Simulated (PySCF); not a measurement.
# SnH4 (SMILES [H][Sn]([H])([H])[H]) at 6 levels

We compute a comparison of 6 runs (BCCD(T)/STO-3G, CCSDT/STO-3G, QCISD(T)/STO-3G, CISD/STO-3G, CCSD(T)/STO-3G, FCI/STO-3G) of SnH4. Input form: a Python script.

The calculation is run with PySCF 2.14.0.

## Step 1: Starting point

SnH4: 5 atoms, total charge 0, spin state singlet. SMILES: `[H][Sn]([H])([H])[H]`. The Sn1–H3 distance was set to 2.949 Å, away from the relaxed value. At this shape the atoms don't form one bonded unit as the SMILES string has it.

Bond lengths: Sn1–H2 1.639 Å, Sn1–H4 1.639 Å, Sn1–H5 1.638 Å. Angles: H2–Sn1–H4 109.5°, H2–Sn1–H5 109.5°, H4–Sn1–H5 109.5°.

## Step 2: A single-point energy at BCCD(T)/STO-3G (run 1)

job.py

```python
from pyscf import gto, cc
from pyscf.cc.bccd import bccd_kernel_

molecule = gto.Mole()
molecule.atom = '''
Sn      -1.234371      -0.009022       0.443045
H       -1.221391      -0.027262       2.081745
H        1.540690       0.010760      -0.554870
H       -2.013121       1.333288      -0.083615
H       -2.005331      -1.342932      -0.112215
'''
molecule.basis = 'sto-3g'
molecule.verbose = 3
molecule.max_memory = 1860
molecule.build()

mf = molecule.RHF()
mf.conv_tol = 1e-10
mf.kernel()
if not mf.converged:
    mf = mf.newton().run(mf.mo_coeff, mf.mo_occ)

mycc = cc.CCSD(mf, frozen=18).run()
mycc = bccd_kernel_(mycc, diis=True)
e_t = mycc.ccsd_t()
e_final = mycc.e_tot + e_t
print('Final energy', e_final)
```

Started as:

```sh
$ OMP_NUM_THREADS=1 python job.py
```

Log:

```text
converged SCF energy = -5965.39441712359
E(CCSD) = -5965.535172690281  E_corr = -0.1407555666898944
BCCD loop starts.

******** <class 'pyscf.cc.ccsd.CCSD'> ********
CC2 = 0
CCSD nocc = 9, nmo = 13
frozen orbitals 18
max_cycle = 50
direct = 0
conv_tol = 1e-07
conv_tol_normt = 1e-05
diis_space = 6
diis_start_cycle = 0
diis_start_energy_diff = 1e+09
Init E_corr(CCSD) = -0.1360435221327
cycle = 1  E_corr(CCSD) = -0.150725376383716  dE = -0.0146818543  norm(t1,t2) = 0.142879
cycle = 2  E_corr(CCSD) = -0.146673498875005  dE = 0.00405187751  norm(t1,t2) = 0.0321156
cycle = 3  E_corr(CCSD) = -0.147283373046994  dE = -0.000609874172  norm(t1,t2) = 0.00932167
cycle = 4  E_corr(CCSD) = -0.147141513625755  dE = 0.000141859421  norm(t1,t2) = 0.000815265
cycle = 5  E_corr(CCSD) = -0.14710560612807  dE = 3.59074977e-05  norm(t1,t2) = 0.000187636
cycle = 6  E_corr(CCSD) = -0.147093739356084  dE = 1.1866772e-05  norm(t1,t2) = 5.00003e-05
cycle = 7  E_corr(CCSD) = -0.147093568342401  dE = 1.71013683e-07  norm(t1,t2) = 1.58692e-05
cycle = 8  E_corr(CCSD) = -0.147093165407309  dE = 4.02935091e-07  norm(t1,t2) = 6.65725e-06
cycle = 9  E_corr(CCSD) = -0.147093079773055  dE = 8.56342547e-08  norm(t1,t2) = 1.2543e-06
CCSD converged
E(CCSD) = -5965.535185787336  E_corr = -0.1470930797730545
BCC iter:    0  E:   -5965.535185787336  dE:   -1.310e-05  |t1|:    4.199e-02

******** <class 'pyscf.cc.ccsd.CCSD'> ********
CC2 = 0
CCSD nocc = 9, nmo = 13
frozen orbitals 18
max_cycle = 50
direct = 0
conv_tol = 1e-07
conv_tol_normt = 1e-05
diis_space = 6
diis_start_cycle = 0
diis_start_energy_diff = 1e+09
Init E_corr(CCSD) = -0.145414182210886
cycle = 1  E_corr(CCSD) = -0.141621024053113  dE = 0.00379315816  norm(t1,t2) = 0.0500601
cycle = 2  E_corr(CCSD) = -0.143403191112504  dE = -0.00178216706  norm(t1,t2) = 0.0124742
cycle = 3  E_corr(CCSD) = -0.143336800169391  dE = 6.63909431e-05  norm(t1,t2) = 0.00339263
cycle = 4  E_corr(CCSD) = -0.143531287036154  dE = -0.000194486867  norm(t1,t2) = 0.000753591
cycle = 5  E_corr(CCSD) = -0.143538596811934  dE = -7.30977578e-06  norm(t1,t2) = 5.59017e-05
cycle = 6  E_corr(CCSD) = -0.143539075065617  dE = -4.78253683e-07  norm(t1,t2) = 1.1392e-05
cycle = 7  E_corr(CCSD) = -0.143539615140019  dE = -5.40074402e-07  norm(t1,t2) = 4.71514e-06
cycle = 8  E_corr(CCSD) = -0.143539752148528  dE = -1.37008509e-07  norm(t1,t2) = 1.74596e-06
cycle = 9  E_corr(CCSD) = -0.143539811966912  dE = -5.98183847e-08  norm(t1,t2) = 4.84112e-07
CCSD converged
E(CCSD) = -5965.53519036625  E_corr = -0.1435398119669124
BCC iter:    1  E:   -5965.535190366250  dE:   -4.579e-06  |t1|:    2.283e-04

******** <class 'pyscf.cc.ccsd.CCSD'> ********
CC2 = 0
CCSD nocc = 9, nmo = 13
frozen orbitals 18
max_cycle = 50
direct = 0
conv_tol = 1e-07
conv_tol_normt = 1e-05
diis_space = 6
diis_start_cycle = 0
diis_start_energy_diff = 1e+09
Init E_corr(CCSD) = -0.143539218449158
cycle = 1  E_corr(CCSD) = -0.143547520109884  dE = -8.30166073e-06  norm(t1,t2) = 0.000219605
cycle = 2  E_corr(CCSD) = -0.143542608401798  dE = 4.91170809e-06  norm(t1,t2) = 5.02552e-05
cycle = 3  E_corr(CCSD) = -0.14354327983239  dE = -6.71430592e-07  norm(t1,t2) = 1.45721e-05
cycle = 4  E_corr(CCSD) = -0.143543055239497  dE = 2.24592892e-07  norm(t1,t2) = 4.7672e-06
cycle = 5  E_corr(CCSD) = -0.143543069146545  dE = -1.3907048e-08  norm(t1,t2) = 8.84702e-07
CCSD converged
E(CCSD) = -5965.535190435257  E_corr = -0.1435430691465454
BCC iter:    2  E:   -5965.535190435257  dE:   -6.901e-08  |t1|:    1.032e-05

******** <class 'pyscf.cc.ccsd.CCSD'> ********
CC2 = 0
CCSD nocc = 9, nmo = 13
frozen orbitals 18
max_cycle = 50
direct = 0
conv_tol = 1e-07
conv_tol_normt = 1e-05
diis_space = 6
diis_start_cycle = 0
diis_start_energy_diff = 1e+09
Init E_corr(CCSD) = -0.143543161842185
cycle = 1  E_corr(CCSD) = -0.143543200002504  dE = -3.81603192e-08  norm(t1,t2) = 8.49502e-06
CCSD converged
E(CCSD) = -5965.535190418501  E_corr = -0.1435432000025042
BCC iter:    3  E:   -5965.535190418501  dE:    1.676e-08  |t1|:    2.006e-06
CCSD(T) correction = -0.00167003516993393
Final energy -5965.536860453671
```

Wall time 1.2 s (1 thread of Arm Neoverse V1, shared host); peak memory 0.12 GiB.

## Step 3: A single-point energy at CCSDT/STO-3G (run 2)

calc.py

```python
from pyscf import gto, cc

mol = gto.M(
    atom='''
Sn    -2.332623    -0.017049     0.837234
H     -2.308094    -0.051518     3.933928
H      2.911482     0.020333    -1.048552
H     -3.804247     2.519549    -0.158009
H     -3.789526    -2.537774    -0.212056
''',
    verbose=4,
    max_memory=1860,
    unit='bohr',
    basis='sto-3g',
    spin=0,
)

calc0 = mol.RHF()
calc0.conv_tol = 1e-10
calc0.kernel()
if not calc0.converged:
    calc0 = calc0.newton().run(calc0.mo_coeff, calc0.mo_occ)

mycc = cc.CCSDT(calc0, frozen=18)
mycc.kernel()
energy = mycc.e_tot
print('E = %.10f Eh' % energy)
```

Started as:

```sh
$ OMP_NUM_THREADS=1 python calc.py
```

Log:

```text
PySCF version 2.14.0

[INPUT] num. atoms = 5
[INPUT] num. electrons = 54
[INPUT] charge = 0
[INPUT] spin (= nelec alpha-beta = 2S) = 0
[INPUT] symmetry False subgroup None
[INPUT] Mole.unit = bohr
[INPUT] Symbol           X                Y                Z      unit          X                Y                Z       unit  Magmom
[INPUT]  1 Sn    -1.234370933268  -0.009021942269   0.443045153007 AA   -2.332623000000  -0.017049000000   0.837234000000 Bohr   0.0
[INPUT]  2 H     -1.221390745461  -0.027262151552   2.081745047000 AA   -2.308094000000  -0.051518000000   3.933928000000 Bohr   0.0
[INPUT]  3 H      1.540689924404   0.010759760230  -0.554869822865 AA    2.911482000000   0.020333000000  -1.048552000000 Bohr   0.0
[INPUT]  4 H     -2.013120817111   1.333287912596  -0.083614761920 AA   -3.804247000000   2.519549000000  -0.158009000000 Bohr   0.0
[INPUT]  5 H     -2.005330799389  -1.342932167265  -0.112215202639 AA   -3.789526000000  -2.537774000000  -0.212056000000 Bohr   0.0

[... 42 lines left out ...]
converged SCF energy = -5965.39441715307
[... 16 lines left out ...]
WARN: A large `blksize` is being used, which may cause large memory consumption
[... 12 lines left out ...]
Init t2, MP2 energy = -5965.473546293164  E_corr(MP2) -0.079129140091
[... 13 lines left out ...]
RCCSDT converged
[... 3 lines left out ...]
E = -5965.5373071164 Eh
```

Wall time 1.6 s (1 thread of Arm Neoverse V1, shared host); peak memory 0.12 GiB.

Run 3 isn't shown in full; the table further down has it.

## Step 4: The energy at CISD/STO-3G (run 4)

job.py

```python
from pyscf import gto, scf, ci

mol = gto.M(
    atom='''
Sn    -1.234371    -0.009022     0.443045
H     -1.221391    -0.027262     2.081745
H      1.540690     0.010760    -0.554870
H     -2.013121     1.333288    -0.083615
H     -2.005331    -1.342932    -0.112215
''',
    charge=0,
    max_memory=1860,
    basis='sto-3g',
    verbose=3,
)

mf = scf.RHF(mol)
mf.conv_tol = 1e-10
mf.kernel()
if not mf.converged:
    mf = mf.newton().run(mf.mo_coeff, mf.mo_occ)

cisd = ci.CISD(mf, frozen=18)
cisd.kernel()
e_tot = cisd.e_tot
print(f'total energy: {e_tot:.8f} hartree')
```

Started as:

```sh
$ OMP_NUM_THREADS=1 python job.py
```

Log:

```text
converged SCF energy = -5965.39441712359
E(RCISD) = -5965.523756217115  E_corr = -0.1293390935244497
total energy: -5965.52375622 hartree
```

It took 0.78 s on 1 thread of Arm Neoverse V1, shared host; peak memory 0.1 GiB.

Run 5 isn't shown in full; the table further down has it.

## Step 5: A single-point energy at FCI/STO-3G (run 6)

input.py

```python
from pyscf import gto, scf, mcscf
from pyscf import fci

system = gto.Mole()
system.atom = '''
Sn      -1.234371      -0.009022       0.443045
H       -1.221391      -0.027262       2.081745
H        1.540690       0.010760      -0.554870
H       -2.013121       1.333288      -0.083615
H       -2.005331      -1.342932      -0.112215
'''
system.verbose = 3
system.max_memory = 1860
system.charge = 0
system.spin = 0
system.basis = 'sto-3g'
system.build()

hf = scf.RHF(system)
hf.conv_tol = 1e-10
hf.kernel()
if not hf.converged:
    hf = hf.newton().run(hf.mo_coeff, hf.mo_occ)

cas = mcscf.CASCI(hf, hf.mo_coeff.shape[-1] - 18, (system.nelec[0] - 18, system.nelec[1] - 18))  # full CI above the frozen core
cas.fcisolver = fci.direct_spin0.FCI(system)  # even spin states alone
cas.kernel()
print('<S^2> = %.4f' % cas.fcisolver.spin_square(cas.ci, cas.ncas, cas.nelecas)[0])
e_final = cas.e_tot
print('E = %.10f Eh' % e_final)
```

Started as:

```sh
$ OMP_NUM_THREADS=1 python input.py
```

Log:

```text
converged SCF energy = -5965.39441712359
CASCI E = -5965.53730189203  E(CI) = -88.0993023969222  S^2 = 0.0000000
<S^2> = 0.0000
E = -5965.5373018920 Eh
```

It took 7.8 s on 1 thread of Arm Neoverse V1, shared host; peak memory 0.23 GiB.

## Step 6: Overview of the runs

| run | level | energy (Eh) | correlation energy (mEh) | wall time |
| --- | --- | --- | --- | --- |
| 1 | BCCD(T)/STO-3G | -5965.536860 | -142.4 | 1.2 s |
| 2 | CCSDT/STO-3G | -5965.537307 | -142.9 | 1.6 s |
| 3 | QCISD(T)/STO-3G | -5965.536892 | -142.5 | 0.87 s |
| 4 | CISD/STO-3G | -5965.523756 | -129.3 | 0.78 s |
| 5 | CCSD(T)/STO-3G | -5965.536900 | -142.5 | 0.87 s |
| 6 | FCI/STO-3G | -5965.537302 | -142.9 | 7.8 s |

## Step 7: What came out

| quantity | value |
| --- | --- |
| run 6: total energy | -5965.53730 Eh |
| run 6: dipole moment (Hartree–Fock density) | 1.33 D |
| run 6: HOMO energy (Hartree–Fock orbitals) | -5.47 eV |
| run 6: LUMO energy (Hartree–Fock orbitals) | 3.84 eV |
| run 6: HOMO–LUMO gap (Hartree–Fock orbitals) | 9.31 eV |
| run 6: correlation energy (18 core orbitals frozen) | -142.9 mEh |

**Reading.** Against full CI in this basis: BCCD(T) +0.4 mEh; CCSDT -0.0 mEh; QCISD(T) +0.4 mEh; CISD +13.5 mEh; CCSD(T) +0.4 mEh. In runs 1, 2, 3, 4, 5, 6 the basis is minimal, so dipoles, gaps and forces are rough. In runs 1, 2, 3, 4, 5, 6 relativity is left out where basis or elements ask for it. All runs together took 13 s, the longest 7.8 s.
